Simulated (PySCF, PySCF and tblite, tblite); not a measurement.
# C6H12O2Si: conformers and averaged spectra

Which conformers does C6H12O2Si (`CC(C)=C(C)[SiH2]OC=O`) populate, and what do their averaged NMR parameters look like?

Programs: PySCF 2.14.0 with density-fitted response routines of our own, and tblite 0.8.0. All values are computed, except where a source is named. Atoms count from 0 throughout.

### 1 The molecule as given

21 atoms, charge 0, multiplicity 1; geometry from: MMFF94s geometry.

Bonds of the start (Å): C0–C1 1.50, C0–H10 1.10, C0–H11 1.08, C0–H9 1.10, C1–C2 1.51, C1–C3 1.36, C2–H12 1.10, C2–H13 1.09, C2–H14 1.08, C3–C4 1.52, C3–Si5 1.89, C4–H15 1.09, C4–H16 1.09, C4–H17 1.09, C7–H20 1.09, C7–O8 1.22, O6–C7 1.36, Si5–H18 1.49, Si5–H19 1.48, Si5–O6 1.66.

### 2 GFN2-xTB relaxation, conformer 1

The job: settings as JSON, then the geometry in Å.

```
{"job": {"xc": "GFN2-xTB", "basis": "xTB", "kind": "relax"}, "charge": 0, "multiplicity": 1}
C     -1.865500     1.453800     0.448000
C     -1.321500     0.096100     0.094400
C     -2.364900    -0.987000     0.238600
C     -0.033800    -0.160600    -0.269500
C      0.458700    -1.542700    -0.665000
Si     1.347000     1.125100    -0.338600
O      2.869800     0.467000    -0.283300
C      3.436700     0.012200     0.862800
O      2.951200    -0.011600     1.979600
H     -2.801900     1.632700    -0.109500
H     -2.111500     1.505100     1.515800
H     -1.209700     2.283600     0.214600
H     -3.051000    -0.956000    -0.618500
H     -2.967000    -0.819100     1.136800
H     -1.965800    -1.982400     0.331100
H      1.139700    -1.486400    -1.516800
H     -0.348600    -2.197900    -0.992800
H      0.982000    -2.030700     0.159100
H      1.191500     2.139600     0.743800
H      1.219900     1.841900    -1.622800
H      4.435700    -0.365700     0.632400
```

Launch:

```sh
> OMP_NUM_THREADS=1 python ens_run.py task.json out
```

One launch serves the whole session.

Output:

```text
step      E/eV     max force
  0    -784.95071    2.429
  1    -785.04485    2.594
  2    -785.09598    0.933
  3    -785.12066    0.515
  4    -785.14887    0.566
  5    -785.16685    0.452
  6    -785.18030    0.409
  7    -785.19331    0.436
  8    -785.20368    0.294
  9    -785.20989    0.166
 10    -785.21321    0.138
 11    -785.21561    0.142
 12    -785.21724    0.092
 13    -785.21826    0.060
 14    -785.21913    0.083
 15    -785.22007    0.100
 16    -785.22098    0.082
 17    -785.22164    0.053
 18    -785.22205    0.044
 19    -785.22240    0.051
 20    -785.22283    0.058
 21    -785.22337    0.063
 22    -785.22399    0.057
 23    -785.22464    0.059
 24    -785.22527    0.072
 25    -785.22592    0.063
 26    -785.22671    0.072
 27    -785.22770    0.078
 28    -785.22890    0.088
 29    -785.23033    0.108
 30    -785.23219    0.124
 31    -785.23469    0.121
 32    -785.23769    0.120
 33    -785.24032    0.103
 34    -785.24179    0.061
 35    -785.24255    0.072
 36    -785.24327    0.072
 37    -785.24421    0.076
 38    -785.24536    0.078
 39    -785.24657    0.093
 40    -785.24778    0.088
 41    -785.24899    0.079
 42    -785.25027    0.073
 43    -785.25104    0.052
 44    -785.25156    0.051
 45    -785.25205    0.046
 46    -785.25263    0.058
 47    -785.25338    0.071
 48    -785.25424    0.079
 49    -785.25513    0.078
 50    -785.25595    0.064
 51    -785.25659    0.089
 52    -785.25713    0.059
 53    -785.25763    0.057
 54    -785.25830    0.041
 55    -785.25860    0.039
 56    -785.25860    0.039
 57    -785.25877    0.033
 58    -785.25918    0.067
 59    -785.25937    0.070
 60    -785.25964    0.068
 61    -785.26011    0.042
 62    -785.26039    0.045
 63    -785.26090    0.051
 64    -785.26129    0.049
 65    -785.26159    0.038
 66    -785.26188    0.039
 67    -785.26219    0.050
 68    -785.26249    0.049
 69    -785.26277    0.045
 70    -785.26309    0.044
 71    -785.26347    0.046
 72    -785.26382    0.043
 73    -785.26408    0.038
 74    -785.26427    0.037
 75    -785.26449    0.036
 76    -785.26476    0.047
 77    -785.26509    0.042
 78    -785.26545    0.042
 79    -785.26589    0.053
 80    -785.26640    0.067
 81    -785.26690    0.063
 82    -785.26728    0.042
 83    -785.26753    0.032
 84    -785.26772    0.033
 85    -785.26790    0.032
 86    -785.26805    0.030
 87    -785.26817    0.029
 88    -785.26830    0.027
 89    -785.26847    0.032
 90    -785.26866    0.029
 91    -785.26883    0.028
 92    -785.26898    0.028
 93    -785.26914    0.029
 94    -785.26937    0.039
 95    -785.26966    0.036
 96    -785.26995    0.036
 97    -785.27018    0.037
 98    -785.27040    0.038
 99    -785.27062    0.034
100    -785.27086    0.033
101    -785.27109    0.045
102    -785.27134    0.051
103    -785.27172    0.049
104    -785.27247    0.053
105    -785.27288    0.053
106    -785.27334    0.054
107    -785.27371    0.046
108    -785.27412    0.045
109    -785.27444    0.061
110    -785.27480    0.053
111    -785.27516    0.042
112    -785.27565    0.043
113    -785.27593    0.037
114    -785.27626    0.037
115    -785.27652    0.042
116    -785.27679    0.040
117    -785.27697    0.044
118    -785.27713    0.045
119    -785.27732    0.028
120    -785.27762    0.028
121    -785.27779    0.030
122    -785.27797    0.028
123    -785.27807    0.024
124    -785.27813    0.028
125    -785.27818    0.017
126    -785.27825    0.020
127    -785.27835    0.021
128    -785.27843    0.018
129    -785.27852    0.021
130    -785.27859    0.018
131    -785.27868    0.018
132    -785.27879    0.020
133    -785.27890    0.023
134    -785.27897    0.021
135    -785.27905    0.017
136    -785.27915    0.019
137    -785.27926    0.021
138    -785.27934    0.020
139    -785.27939    0.019
140    -785.27944    0.021
141    -785.27950    0.018
142    -785.27955    0.019
143    -785.27960    0.019
144    -785.27965    0.015
145    -785.27969    0.012
146    -785.27973    0.012
147    -785.27975    0.012
148    -785.27977    0.011
149    -785.27980    0.011
150    -785.27983    0.015
151    -785.27987    0.016
152    -785.27992    0.021
153    -785.28000    0.021
154    -785.28009    0.019
155    -785.28018    0.022
156    -785.28025    0.022
157    -785.28033    0.022
158    -785.28044    0.026
159    -785.28061    0.025
160    -785.28078    0.028
161    -785.28091    0.023
162    -785.28100    0.026
163    -785.28108    0.019
164    -785.28112    0.033
165    -785.28118    0.014
166    -785.28122    0.017
167    -785.28127    0.017
168    -785.28134    0.023
169    -785.28142    0.022
170    -785.28148    0.013
171    -785.28151    0.011
172    -785.28154    0.012
173    -785.28157    0.016
174    -785.28161    0.011
175    -785.28164    0.010
176    -785.28165    0.010
177    -785.28167    0.009
178    -785.28168    0.008
179    -785.28169    0.007
180    -785.28170    0.008
181    -785.28171    0.008
182    -785.28172    0.009
183    -785.28173    0.009
184    -785.28175    0.009
185    -785.28177    0.010
186    -785.28179    0.009
187    -785.28181    0.009
188    -785.28182    0.009
189    -785.28183    0.006
190    -785.28184    0.008
191    -785.28185    0.010
192    -785.28186    0.009
193    -785.28188    0.008
194    -785.28189    0.008
195    -785.28190    0.007
196    -785.28191    0.006
197    -785.28192    0.006
198    -785.28192    0.005
199    -785.28193    0.004
200    -785.28193    0.005
201    -785.28194    0.006
202    -785.28195    0.007
203    -785.28195    0.006
204    -785.28196    0.005
205    -785.28196    0.004
```

Run time: 1.4 s. Hardware: 1 thread of Arm Neoverse V2, shared host.

Gain 0.331 eV; displacement 0.53 Å root mean square.

GFN2-xTB relaxation, conformer 2:

The job: settings as JSON, then the geometry in Å.

```
{"job": {"xc": "GFN2-xTB", "basis": "xTB", "kind": "relax"}, "charge": 0, "multiplicity": 1}
C     -1.598600    -0.932700    -1.535800
C     -1.415500    -0.172100    -0.245600
C     -2.716800     0.031300     0.485400
C     -0.218700     0.262900     0.244300
C     -0.070100     1.077200     1.523900
Si     1.467400    -0.075300    -0.567600
O      2.709500     0.069400     0.526600
C      4.007500    -0.114600     0.196500
O      4.458500    -0.402700    -0.905100
H     -0.725700    -0.965900    -2.167200
H     -1.916000    -1.962500    -1.329300
H     -2.398800    -0.453500    -2.125300
H     -2.616900     0.258700     1.555500
H     -3.331400    -0.875400     0.427700
H     -3.288500     0.857900     0.012700
H     -1.004800     1.559700     1.836100
H      0.644500     1.904700     1.383300
H      0.277200     0.445500     2.344300
H      1.642300     0.924300    -1.644500
H      1.463000    -1.451200    -1.108600
H      4.623100     0.031100     1.092500
```

Output:

```text
step      E/eV     max force
  0    -784.94729    2.883
  1    -785.03511    3.222
  2    -785.09809    0.760
  3    -785.11786    0.428
  4    -785.14130    0.500
  5    -785.15562    0.385
  6    -785.16705    0.351
  7    -785.17949    0.423
  8    -785.19070    0.351
  9    -785.19964    0.242
 10    -785.20611    0.212
 11    -785.21221    0.194
 12    -785.21795    0.191
 13    -785.22236    0.161
 14    -785.22605    0.145
 15    -785.22999    0.154
 16    -785.23393    0.147
 17    -785.23677    0.096
 18    -785.23822    0.104
 19    -785.23912    0.094
 20    -785.24022    0.098
 21    -785.24155    0.076
 22    -785.24270    0.073
 23    -785.24346    0.064
 24    -785.24403    0.067
 25    -785.24462    0.064
 26    -785.24523    0.051
 27    -785.24575    0.059
 28    -785.24621    0.054
 29    -785.24677    0.071
 30    -785.24749    0.073
 31    -785.24826    0.060
 32    -785.24885    0.042
 33    -785.24927    0.048
 34    -785.24964    0.055
 35    -785.25007    0.046
 36    -785.25055    0.053
 37    -785.25109    0.059
 38    -785.25174    0.075
 39    -785.25263    0.086
 40    -785.25381    0.071
 41    -785.25516    0.079
 42    -785.25650    0.083
 43    -785.25776    0.089
 44    -785.25900    0.089
 45    -785.26020    0.075
 46    -785.26121    0.078
 47    -785.26202    0.077
 48    -785.26277    0.072
 49    -785.26355    0.062
 50    -785.26427    0.056
 51    -785.26482    0.051
 52    -785.26511    0.066
 53    -785.26554    0.052
 54    -785.26597    0.047
 55    -785.26656    0.053
 56    -785.26710    0.068
 57    -785.26772    0.066
 58    -785.26833    0.055
 59    -785.26906    0.071
 60    -785.26972    0.072
 61    -785.27043    0.062
 62    -785.27110    0.054
 63    -785.27166    0.046
 64    -785.27214    0.052
 65    -785.27272    0.064
 66    -785.27345    0.067
 67    -785.27417    0.104
 68    -785.27469    0.097
 69    -785.27517    0.192
 70    -785.27592    0.073
 71    -785.27688    0.107
 72    -785.27849    0.195
 73    -785.28000    0.186
 74    -785.28162    0.104
 75    -785.28249    0.086
 76    -785.28306    0.085
 77    -785.28382    0.061
 78    -785.28548    0.067
 79    -785.28643    0.083
 80    -785.28774    0.100
 81    -785.28913    0.108
 82    -785.29122    0.100
 83    -785.29256    0.093
 84    -785.29325    0.079
 85    -785.29425    0.069
 86    -785.29499    0.063
 87    -785.29592    0.061
 88    -785.29646    0.051
 89    -785.29713    0.047
 90    -785.29763    0.041
 91    -785.29808    0.044
 92    -785.29842    0.042
 93    -785.29873    0.051
 94    -785.29909    0.051
 95    -785.29961    0.052
 96    -785.30015    0.053
 97    -785.30043    0.036
 98    -785.30043    0.036
 99    -785.30053    0.033
100    -785.30070    0.042
101    -785.30079    0.035
102    -785.30090    0.041
103    -785.30101    0.027
104    -785.30107    0.029
105    -785.30117    0.028
106    -785.30126    0.028
107    -785.30135    0.027
108    -785.30143    0.024
109    -785.30151    0.024
110    -785.30162    0.029
111    -785.30175    0.035
112    -785.30191    0.043
113    -785.30211    0.042
114    -785.30233    0.032
115    -785.30254    0.035
116    -785.30272    0.033
117    -785.30289    0.034
118    -785.30307    0.037
119    -785.30328    0.030
120    -785.30347    0.033
121    -785.30363    0.028
122    -785.30378    0.031
123    -785.30395    0.031
124    -785.30415    0.037
125    -785.30435    0.034
126    -785.30456    0.040
127    -785.30478    0.046
128    -785.30501    0.043
129    -785.30520    0.035
130    -785.30532    0.020
131    -785.30538    0.018
132    -785.30544    0.018
133    -785.30551    0.029
134    -785.30560    0.027
135    -785.30570    0.021
136    -785.30577    0.020
137    -785.30584    0.020
138    -785.30592    0.018
139    -785.30597    0.011
140    -785.30599    0.009
141    -785.30601    0.010
142    -785.30603    0.012
143    -785.30606    0.012
144    -785.30608    0.011
145    -785.30611    0.013
146    -785.30614    0.013
147    -785.30618    0.017
148    -785.30624    0.018
149    -785.30631    0.020
150    -785.30640    0.022
151    -785.30650    0.023
152    -785.30662    0.025
153    -785.30673    0.020
154    -785.30680    0.018
155    -785.30684    0.010
156    -785.30686    0.016
157    -785.30689    0.014
158    -785.30692    0.011
159    -785.30696    0.012
160    -785.30700    0.016
161    -785.30706    0.019
162    -785.30710    0.016
163    -785.30714    0.014
164    -785.30716    0.013
165    -785.30719    0.015
166    -785.30722    0.014
167    -785.30725    0.011
168    -785.30727    0.010
169    -785.30728    0.014
170    -785.30730    0.010
171    -785.30732    0.009
172    -785.30734    0.009
173    -785.30735    0.012
174    -785.30738    0.011
175    -785.30740    0.011
176    -785.30742    0.010
177    -785.30744    0.008
178    -785.30746    0.009
179    -785.30747    0.010
180    -785.30749    0.010
181    -785.30750    0.008
182    -785.30752    0.009
183    -785.30753    0.012
184    -785.30756    0.014
185    -785.30758    0.012
186    -785.30761    0.012
187    -785.30764    0.015
188    -785.30767    0.015
189    -785.30770    0.012
190    -785.30774    0.016
191    -785.30778    0.018
192    -785.30782    0.015
193    -785.30784    0.012
194    -785.30786    0.010
195    -785.30788    0.010
196    -785.30789    0.006
197    -785.30789    0.005
198    -785.30790    0.005
199    -785.30790    0.005
200    -785.30791    0.005
201    -785.30791    0.005
202    -785.30791    0.004
203    -785.30792    0.004
204    -785.30792    0.004
205    -785.30792    0.004
206    -785.30793    0.004
```

It took 1.4 s on 1 thread of Arm Neoverse V2, shared host.

Relaxing gained 0.361 eV and moved the atoms by 0.52 Å on average (rms).

(Part 1 of 4 ends here.)
